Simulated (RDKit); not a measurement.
# InCCl3O (In(CO)Cl3) at extended Hückel

Aim: energy and one-electron properties of InCCl3O (In(CO)Cl3). 

Program for the calculation: RDKit 2026.09.1.

**1. The molecule**

InCCl3O: 6 atoms, total charge 0, spin state singlet. As SMILES, `[O+]#[C-]->[In]([Cl])([Cl])[Cl]`. The shape comes from GFN2-xTB, which is rough for such elements, and wasn't checked as a minimum.

Bond lengths: In1–C2 2.553 Å, C2–O3 1.117 Å, In1–Cl4 2.307 Å, In1–Cl5 2.289 Å, In1–Cl6 2.306 Å. Angles: In1–C2–O3 130.3°, C2–In1–Cl4 78.8°, C2–In1–Cl5 127.0°, C2–In1–Cl6 79.0°, Cl4–In1–Cl5 118.9°, Cl4–In1–Cl6 120.2°, Cl5–In1–Cl6 118.9°.

**2. Energy and one-electron properties at extended Hückel**

mol.xyz

```xyz
6

In    -0.096150     0.274060    -0.862070
C     -0.106970    -0.047360     1.670340
O      0.333600    -0.861060     2.296860
Cl     2.162050     0.338710    -0.394190
Cl    -1.031230     2.003380    -2.034060
Cl    -1.261300    -1.707720    -0.676870
```

ff.py

```python
# eht eht with RDKit
import json
import numpy as np
from rdkit import Chem
from rdkit.Chem import AllChem
from rdkit.Chem import rdDetermineBonds
from rdkit.Chem import rdEHTTools

molecule = Chem.MolFromXYZFile("mol.xyz")
symbols = [a.GetSymbol() for a in molecule.GetAtoms()]
start = molecule.GetConformer().GetPositions().copy()

ok, res = rdEHTTools.RunMol(molecule, keepOverlapAndHamiltonianMatrices=True)
if not ok:
    raise RuntimeError("the extended Hueckel run failed")
eps = np.array(res.GetOrbitalEnergies())
nel = res.numElectrons
homo = (nel + 1) // 2 - 1
print(f"{res.numOrbitals} orbitals, {nel} valence electrons, sum of one-electron energies {res.totalEnergy:.4f} eV")
for i in range(max(0, homo - 8), min(len(eps), homo + 4)):
    print(f"{i + 1:4d} {eps[i]:10.4f} eV", "(HOMO)" if i == homo else "(LUMO)" if i == homo + 1 else "")
q = np.array(res.GetAtomicCharges())
print("Mulliken charges:", " ".join(f"{a}{i + 1}={c:+.3f}" for i, (a, c) in enumerate(zip(symbols, q))))
op = res.GetReducedOverlapPopulationMatrix()
pairs = [(k, i, op[i * (i + 1) // 2 + k]) for i in range(len(symbols)) for k in range(i) if abs(op[i * (i + 1) // 2 + k]) > 0.1]
print("reduced overlap populations above 0.1")
for k, i, p in pairs:
    print(f"  {symbols[k]}{k + 1}-{symbols[i]}{i + 1} {p:7.3f}")
json.dump(dict(symbols=symbols, start=start.tolist(), energy=res.totalEnergy * 23.060548, homo=eps[homo], lumo=eps[homo + 1] if homo + 1 < len(eps) else None, orbital_energies=eps.round(4).tolist(), charges_mulliken=q.tolist(), bond_orders=[[k + 1, i + 1, round(p, 4)] for k, i, p in pairs], nel=nel), open("results.json", "w"))
```

The run is started by

```
$ python ff.py
```

What it wrote:

```text
24 orbitals, 34 valence electrons, sum of one-electron energies -620.1068 eV
   9   -14.6774 eV
  10   -14.6470 eV
  11   -14.6102 eV
  12   -14.1825 eV
  13   -14.1521 eV
  14   -13.9844 eV
  15   -13.9666 eV
  16   -13.9537 eV
  17   -12.9973 eV (HOMO)
  18    -8.9128 eV (LUMO)
  19    -8.8649 eV
  20     0.7241 eV
Mulliken charges: In1=+1.496 C2=+0.634 O3=-0.518 Cl4=-0.541 Cl5=-0.531 Cl6=-0.541
reduced overlap populations above 0.1
  In1-C2   0.245
  C2-O3   1.375
  In1-Cl4   0.562
  In1-Cl5   0.618
  In1-Cl6   0.563
```

Wall time 0.2 s (1 thread of Arm Neoverse V1, shared host).

Atomic charges (e):

```csv
atom,Mulliken
In1,+1.496
C2,+0.634
O3,-0.518
Cl4,-0.541
Cl5,-0.531
Cl6,-0.541
```

**3. Results**

At extended Hückel:

| quantity | value |
| --- | --- |
| sum of orbital energies | -22.78850 Eh |
| HOMO energy | -13.00 eV |
| LUMO energy | -8.91 eV |
| HOMO–LUMO gap | 4.08 eV |

Mulliken charges run from -0.54 on Cl4 to +1.50 on In1.
